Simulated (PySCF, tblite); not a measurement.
# C4H12BN: changes of charge, part 3 of 3

tblite 0.8.0 and PySCF 2.14.0. Atoms count from 0.

## (11) Harmonic vibrations (C₄H₁₂BN+ (doublet), CB(C)[N+](C)C): PBE0-D3(BJ)/def2-SVP

What the job is given:

```
{"job": {"xc": "PBE0", "basis": "def2-SVP", "d3": "d3bj", "grid": 2, "kind": "hessian"}, "charge": 1, "multiplicity": 2}
C     -0.928990    -1.347050    -1.177082
B     -0.719141    -0.193192    -0.156073
C     -1.848975     0.586048     0.575028
N      0.699380     0.204439     0.150140
C      1.213425     0.124700     1.488533
C      1.570534     0.682338    -0.886545
H     -1.796577    -1.962468    -0.893981
H     -1.217110    -0.862306    -2.131883
H     -0.061265    -1.990789    -1.372059
H     -1.567937     1.548578     1.021985
H     -2.719263     0.718847    -0.085764
H     -2.201772    -0.079471     1.388672
H      1.750465     1.054495     1.743352
H      1.948536    -0.699985     1.543418
H      0.408974    -0.059233     2.210355
H      2.571764     0.232373    -0.780715
H      1.156747     0.465595    -1.878662
H      1.691471     1.776946    -0.777642
```

Standard output:

```text
coarse grid: 13936 points
cycle   1  E = -238.4537079159  dE =  5.514e-01  |g| = 3.192e-01  |ddm| = 2.808e+00
cycle   2  E = -238.4040267495  dE =  4.968e-02  |g| = 4.531e-01  |ddm| = 7.159e-01
cycle   3  E = -238.5065481919  dE = -1.025e-01  |g| = 6.277e-02  |ddm| = 4.050e-01
cycle   4  E = -238.5082733656  dE = -1.725e-03  |g| = 2.390e-02  |ddm| = 7.607e-02
cycle   5  E = -238.5086688334  dE = -3.955e-04  |g| = 6.731e-03  |ddm| = 2.841e-02
cycle   6  E = -238.5087057039  dE = -3.687e-05  |g| = 3.048e-03  |ddm| = 1.289e-02
cycle   7  E = -238.5087131114  dE = -7.408e-06  |g| = 9.281e-04  |ddm| = 4.994e-03
final grid: 131496 points
cycle   8  E = -238.5382613498  dE = -3.042e-05  |g| = 5.793e-03  |ddm| = 1.737e-02
cycle   9  E = -238.5382612535  dE =  9.635e-08  |g| = 5.868e-03  |ddm| = 1.020e-02
cycle  10  E = -238.5382790107  dE = -1.776e-05  |g| = 1.831e-04  |ddm| = 5.130e-03
cycle  11  E = -238.5382790234  dE = -1.266e-08  |g| = 1.191e-04  |ddm| = 2.508e-04
cycle  12  E = -238.5382790310  dE = -7.651e-09  |g| = 3.681e-05  |ddm| = 1.316e-04
cycle  13  E = -238.5382790319  dE = -8.621e-10  |g| = 1.625e-05  |ddm| = 4.869e-05
cycle  14  E = -238.5382790321  dE = -1.680e-10  |g| = 5.458e-06  |ddm| = 1.980e-05
cycle  15  E = -238.5382790321  dE = -2.547e-11  |g| = 9.152e-07  |ddm| = 9.168e-06
converged SCF energy = -238.5382790321

mode    cm-1
  1      45.5
  2      49.6
  3      69.9
  4      84.1
  5     113.3
  6     190.7
  7     200.1
  8     274.1
  9     390.6
 10     405.0
 11     455.1
 12     620.0
 13     678.6
 14     805.8
 15     840.0
 16     883.3
 17     968.5
 18    1014.4
 19    1033.4
 20    1058.1
 21    1072.3
 22    1178.4
 23    1251.1
 24    1258.3
 25    1295.2
 26    1295.8
 27    1371.4
 28    1387.2
 29    1393.7
 30    1396.5
 31    1425.0
 32    1431.6
 33    1435.4
 34    1437.2
 35    1451.7
 36    1481.2
 37    3023.8
 38    3031.0
 39    3031.7
 40    3034.3
 41    3114.1
 42    3119.4
 43    3131.6
 44    3134.0
 45    3191.9
 46    3192.6
 47    3206.3
 48    3207.8
ZPE 413.673  H(298)-E 442.483  G(298)-E 323.447 kJ/mol  S 399.25 J/(mol K)
```

Wall time 35 min (1 thread of Arm Neoverse N1, shared host); peak memory 2.3 GiB.

Zero-point energy 413.67 kJ/mol (xTB gave 406.44).

## (12) Single point (C₄H₁₂BN): wB97X-D3(BJ)/ma-def2-TZVP

Geometry: PBE0-D3(BJ)/def2-SVP, that of another charge or spin state.

Settings changed since step 11:

```diff
@@ -1,2 +1,2 @@
-{"job": {"xc": "PBE0", "basis": "def2-SVP", "d3": "d3bj", "grid": 2, "kind": "hessian"}, "charge": 1, "multiplicity": 2}
+{"job": {"kind": "sp", "xc": "wB97X", "basis": "ma-def2-TZVP", "d3": "d3bj", "grid": 2}, "charge": 0, "multiplicity": 1}
 C     -0.928990    -1.347050    -1.177082
```

Standard output:

```text
coarse grid: 13936 points
cycle   1  E = -239.4741025127  dE =  6.159e-01  |g| = 3.680e-01  |ddm| = 2.736e+00
cycle   2  E = -239.4948524360  dE = -2.075e-02  |g| = 2.773e-01  |ddm| = 5.147e-01
cycle   3  E = -239.5101932856  dE = -1.534e-02  |g| = 5.217e-02  |ddm| = 2.241e-01
cycle   4  E = -239.5108057224  dE = -6.124e-04  |g| = 2.233e-02  |ddm| = 6.051e-02
cycle   5  E = -239.5109273366  dE = -1.216e-04  |g| = 2.949e-03  |ddm| = 1.901e-02
cycle   6  E = -239.5109353879  dE = -8.051e-06  |g| = 1.249e-03  |ddm| = 7.556e-03
final grid: 131496 points
cycle   7  E = -239.4893303081  dE = -5.891e-05  |g| = 3.141e-03  |ddm| = 5.085e-02
cycle   8  E = -239.4893322976  dE = -1.989e-06  |g| = 1.860e-03  |ddm| = 6.205e-03
cycle   9  E = -239.4893331249  dE = -8.273e-07  |g| = 2.715e-04  |ddm| = 1.504e-03
cycle  10  E = -239.4893331931  dE = -6.822e-08  |g| = 1.107e-04  |ddm| = 8.534e-04
cycle  11  E = -239.4893332058  dE = -1.274e-08  |g| = 6.387e-05  |ddm| = 3.153e-04
cycle  12  E = -239.4893332106  dE = -4.779e-09  |g| = 2.705e-05  |ddm| = 2.115e-04
converged SCF energy = -239.4893332106
```

It took 46 s on 1 thread of Arm Neoverse N1, shared host; peak memory 1.1 GiB.

## (13) Single point (C4H12BN+ (doublet), CB(C)[N+](C)C): wB97X-D3(BJ)/ma-def2-TZVP

Geometry: PBE0-D3(BJ)/def2-SVP.

Settings changed since step 12:

```diff
@@ -1,2 +1,2 @@
-{"job": {"kind": "sp", "xc": "wB97X", "basis": "ma-def2-TZVP", "d3": "d3bj", "grid": 2}, "charge": 0, "multiplicity": 1}
+{"job": {"kind": "sp", "xc": "wB97X", "basis": "ma-def2-TZVP", "d3": "d3bj", "grid": 2}, "charge": 1, "multiplicity": 2}
 C     -0.928990    -1.347050    -1.177082
```

Standard output:

```text
final grid: 131496 points
cycle   1  E = -239.1568348078  dE = -1.385e-02  |g| = 3.727e-01  |ddm| = 5.480e-01
cycle   2  E = -239.1591193009  dE = -2.284e-03  |g| = 3.662e-01  |ddm| = 3.753e-01
cycle   3  E = -239.2153058470  dE = -5.619e-02  |g| = 1.764e-02  |ddm| = 2.073e-01
cycle   4  E = -239.2157102707  dE = -4.044e-04  |g| = 1.049e-02  |ddm| = 2.616e-02
cycle   5  E = -239.2158641977  dE = -1.539e-04  |g| = 3.295e-03  |ddm| = 1.515e-02
cycle   6  E = -239.2158962787  dE = -3.208e-05  |g| = 8.722e-04  |ddm| = 9.015e-03
cycle   7  E = -239.2158976729  dE = -1.394e-06  |g| = 3.727e-04  |ddm| = 1.586e-03
cycle   8  E = -239.2158980401  dE = -3.673e-07  |g| = 1.507e-04  |ddm| = 8.907e-04
cycle   9  E = -239.2158981170  dE = -7.687e-08  |g| = 5.430e-05  |ddm| = 4.120e-04
cycle  10  E = -239.2158981275  dE = -1.049e-08  |g| = 2.229e-05  |ddm| = 1.683e-04
cycle  11  E = -239.2158981284  dE = -9.346e-10  |g| = 6.732e-06  |ddm| = 4.672e-05
converged SCF energy = -239.2158981284
```

Run time: 84 s. Hardware: 1 thread of Arm Neoverse N1, shared host; peak memory 1.5 GiB.

## (14) Single point (C₄H₁₂BN): wB97X-D3(BJ)/ma-def2-TZVP in N,N-dimethylformamide

Geometry: PBE0-D3(BJ)/def2-SVP.

What the job is given:

```
{"job": {"kind": "sp", "xc": "wB97X", "basis": "ma-def2-TZVP", "d3": "d3bj", "grid": 2, "solvent": "N,N-dimethylformamide"}, "charge": 0, "multiplicity": 1}
C     -1.099269    -0.780264    -1.495236
B     -0.671418    -0.179281    -0.083668
C     -1.791998    -0.067538     1.030770
N      0.665769     0.220537     0.133746
C      1.176078     0.771726     1.365560
C      1.695695     0.120367    -0.872927
H     -2.165343    -1.050417    -1.520470
H     -0.925556    -0.064114    -2.316715
H     -0.526413    -1.689052    -1.747690
H     -1.517178     0.397947     1.987320
H     -2.655690     0.485136     0.622765
H     -2.174087    -1.080320     1.250382
H      1.597642     1.781392     1.206594
H      1.987029     0.143336     1.777731
H      0.387975     0.847607     2.121721
H      2.527367    -0.522841    -0.530797
H      1.300033    -0.301884    -1.802876
H      2.127073     1.112146    -1.102835
```

Standard output:

```text
final grid: 131496 points
cycle   1  E = -239.5304256983  dE = -1.581e-04  |g| = 6.194e-03  |ddm| = 9.674e-02
cycle   2  E = -239.5304430615  dE = -1.736e-05  |g| = 3.174e-03  |ddm| = 2.571e-02
cycle   3  E = -239.5304465771  dE = -3.516e-06  |g| = 1.137e-03  |ddm| = 6.521e-03
cycle   4  E = -239.5304474929  dE = -9.158e-07  |g| = 5.188e-04  |ddm| = 5.193e-03
cycle   5  E = -239.5304475762  dE = -8.336e-08  |g| = 1.152e-04  |ddm| = 9.196e-04
cycle   6  E = -239.5304475859  dE = -9.624e-09  |g| = 5.078e-05  |ddm| = 3.092e-04
converged SCF energy = -239.5304475859
```

Wall time 37 s (1 thread of Arm Neoverse N1, shared host); peak memory 1.5 GiB.

## (15) Single point (C₄H₁₂BN+ (doublet), CB(C)[N+](C)C): wB97X-D3(BJ)/ma-def2-TZVP in N,N-dimethylformamide

Geometry: PBE0-D3(BJ)/def2-SVP.

What the job is given:

```
{"job": {"kind": "sp", "xc": "wB97X", "basis": "ma-def2-TZVP", "d3": "d3bj", "grid": 2, "solvent": "N,N-dimethylformamide"}, "charge": 1, "multiplicity": 2}
C     -0.928990    -1.347050    -1.177082
B     -0.719141    -0.193192    -0.156073
C     -1.848975     0.586048     0.575028
N      0.699380     0.204439     0.150140
C      1.213425     0.124700     1.488533
C      1.570534     0.682338    -0.886545
H     -1.796577    -1.962468    -0.893981
H     -1.217110    -0.862306    -2.131883
H     -0.061265    -1.990789    -1.372059
H     -1.567937     1.548578     1.021985
H     -2.719263     0.718847    -0.085764
H     -2.201772    -0.079471     1.388672
H      1.750465     1.054495     1.743352
H      1.948536    -0.699985     1.543418
H      0.408974    -0.059233     2.210355
H      2.571764     0.232373    -0.780715
H      1.156747     0.465595    -1.878662
H      1.691471     1.776946    -0.777642
```

Standard output:

```text
final grid: 131496 points
cycle   1  E = -239.3019621477  dE = -1.007e-03  |g| = 1.307e-02  |ddm| = 1.577e-01
cycle   2  E = -239.3020717806  dE = -1.096e-04  |g| = 8.662e-03  |ddm| = 4.307e-02
cycle   3  E = -239.3021123602  dE = -4.058e-05  |g| = 2.535e-03  |ddm| = 8.834e-03
cycle   4  E = -239.3021209044  dE = -8.544e-06  |g| = 9.453e-04  |ddm| = 7.328e-03
cycle   5  E = -239.3021231442  dE = -2.240e-06  |g| = 3.526e-04  |ddm| = 3.102e-03
cycle   6  E = -239.3021235920  dE = -4.478e-07  |g| = 1.304e-04  |ddm| = 9.833e-04
cycle   7  E = -239.3021236573  dE = -6.534e-08  |g| = 3.979e-05  |ddm| = 4.972e-04
cycle   8  E = -239.3021236606  dE = -3.291e-09  |g| = 1.559e-05  |ddm| = 9.357e-05
converged SCF energy = -239.3021236606
```

It took 67 s on 1 thread of Arm Neoverse N1, shared host; peak memory 1.5 GiB.

## (16) Changes of charge: wB97X-D3(BJ)/ma-def2-TZVP

This step combines the energies above: geometries from PBE0-D3(BJ)/def2-SVP, zero-point and thermal terms from PBE0-D3(BJ)/def2-SVP.

What the job is given:

```
{"job": {"kind": "rx", "dirs": [1], "geom": {"xc": "PBE0", "basis": "def2-SVP", "d3": "d3bj", "grid": 1}, "hess": 1, "level": {"xc": "wB97X", "basis": "ma-def2-TZVP", "d3": "d3bj", "solvents": ["N,N-dimethylformamide"]}}, "charge": 0, "multiplicity": 1}
C     -1.099269    -0.780264    -1.495236
B     -0.671418    -0.179281    -0.083668
C     -1.791998    -0.067538     1.030770
N      0.665769     0.220537     0.133746
C      1.176078     0.771726     1.365560
C      1.695695     0.120367    -0.872927
H     -2.165343    -1.050417    -1.520470
H     -0.925556    -0.064114    -2.316715
H     -0.526413    -1.689052    -1.747690
H     -1.517178     0.397947     1.987320
H     -2.655690     0.485136     0.622765
H     -2.174087    -1.080320     1.250382
H      1.597642     1.781392     1.206594
H      1.987029     0.143336     1.777731
H      0.387975     0.847607     2.121721
H      2.527367    -0.522841    -0.530797
H      1.300033    -0.301884    -1.802876
H      2.127073     1.112146    -1.102835
```

Output (the driver's rows laid out field by field):

```text
ionisation and electron attachment, wB97X-D3(BJ)/ma-def2-TZVP // PBE0-D3(BJ)/def2-SVP

row 1
  change                  oxidation
  charge                  1
  multiplicity            2
  vertical_ev             8.9977
  vertical_s2             0.754
  formula                 C4H12BN
  smiles                  CB(C)[N+](C)C
  kept                    yes
  pieces                  1
  point_group             C1
  adiabatic_electronic_ev 8.4966
  adiabatic_ev            8.3985
  free_energy_ev          8.343
  s2                      0.755
  bonds_moved             1 3 1.413 1.505; 0 1 1.593 1.555; 1 2 1.584 1.555; 3 5 1.444 1.436
  spin_on                 3 N 0.817
  charge_moved            3 N 0.273; 1 B 0.151
  vertical_back_ev        7.4405
  relaxation_parent_ev    1.0561
  relaxation_ion_ev       0.5011
  reorganisation_ev       1.5572
  solution                solvent N,N-dimethylformamide, absolute_potential_v 6.0593, solvation_parent_kj -6.05, solvation_ion_kj -226.39
```

Wall time 61 min (1 thread of Arm Neoverse N1, shared host); peak memory 1.5 GiB.

Energy taken up on oxidation, or given off on reduction (eV; adiabatic with zero-point energy):

```tsv
change	product	vertical	adiabatic	free energy	reorganisation	⟨S²⟩
oxidation (multiplicity 2)	CB(C)[N+](C)C	9.00	8.40	8.34	1.56	0.76
```

On oxidation to multiplicity 2 charge changes most on N3 (+0.27 e), B1 (+0.15 e); the spin sits on N3 (0.82); the bond B1–N3 goes from 1.413 to 1.505 Å; the absolute potential is 6.06 V in N,N-dimethylformamide.

## (17) Outcome

This closing draws on all 3 parts.

| quantity | value |
| --- | --- |
| strongest single infrared mode (GFN2-xTB) | 2950 cm⁻¹, 125 km/mol |
| zero-point energy (GFN2-xTB) | 99.7 kcal/mol |
| rotational constants (main isotopes) | 4.28, 2.94, 1.82 GHz |
| ionisation energy (wB97X-D3(BJ)/ma-def2-TZVP) | vertical 9.00 eV, adiabatic 8.40 eV |

In words: The lowest mode is imaginary (75i cm⁻¹), so the xTB geometry is not a minimum. The strongest single mode, at 2950 cm⁻¹, is spread over several atoms, H12, H15, H13, H17 among them. Unscaled tight-binding wavenumbers are off by several per cent, some by more. Its intensities can rank the bands wrongly. The optimisation took 3 steps and gained 0.052 eV; among the close pairs (by a distance rule), B1–N3 changed most, from 1.390 to 1.413 Å (PBE0/def2-SVP). At wB97X-D3(BJ)/ma-def2-TZVP, relaxation with the zero-point term after oxidation moves the energy taken up from 9.00 eV (vertical) to 8.40 eV (adiabatic, with zero-point energy).
